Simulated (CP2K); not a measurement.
Ti2O:

```xyz
3
Lattice="2.9194 0.0000 0.0000 -1.4597 2.5283 0.0000 0.0000 0.0000 4.7130" Properties=species:S:1:pos:R:3 pbc="T T T"
Ti    0.0000    1.6855    3.3993
Ti    1.4597    0.8428    1.3137
O     0.0000    0.0000    0.0000
```

```yaml
Program: CP2K 2026.2
Task: single point
Functional: PBEsol
Potentials_or_basis: POTENTIAL_UZH Ti GTH-PBE-q12, O GTH-PBE-q6; TZVP-MOLOPT-PBE-GTH basis
Density_cutoff: 8163 eV
k_mesh: 10 × 10 × 6
Occupations: fermi-dirac, width 0.05 eV
Spin: no spin polarisation
```

On this cell: pressure 5.8 GPa; largest force 1.275 eV/Å; band gap on the k mesh none (metal or under the smearing width).

The same run follows on a disturbed copy (atoms moved at random, drawn with an rms of 0.05 Å):

```
Ti O
1.0
     2.91940    0.00000    0.00000
    -1.45970    2.52827    0.00000
     0.00000    0.00000    4.71300
Ti O
2 1
Cartesian
  0.0328 1.6730 3.4365
  1.4610 0.8678 1.3371
  0.0205 0.0285 0.0058
```

Q: What changes?

A: The energy (extrapolated to zero smearing) moves by -1.9 meV/atom; pressure 6.0 GPa; largest force 1.284 eV/Å; band gap on the k mesh none (metal or under the smearing width).

Forces on the atoms (eV/Å):
```
Ti  -0.077  0.211  0.947
Ti   0.107 -0.002 -1.279
O   -0.029 -0.197  0.304
```

Stress tensor (GPa, compression positive):
```
 4.66 -0.33  0.09
-0.33  4.23 -0.32
 0.09 -0.32  8.96
```

Caveats: the potentials were made for another functional, which shifts forces and pressure; the basis of atomic orbitals isn't converged, which shifts pressures, moduli and gaps; semilocal functionals often make such compounds metallic where correlation or magnetic order opens a gap, which also shifts bond lengths.

Timing: of two timed runs behind this (PBEsol single point; inputs of 3 atoms), the shorter took 3.3 min of wall time and the longer 4.2 min, on one thread of Arm Neoverse V1. Launch command: `OMP_NUM_THREADS=1 cp2k.psmp -i ti2o_scf.inp -o ti2o_scf.out`. The hosts were shared, so the times are rough.
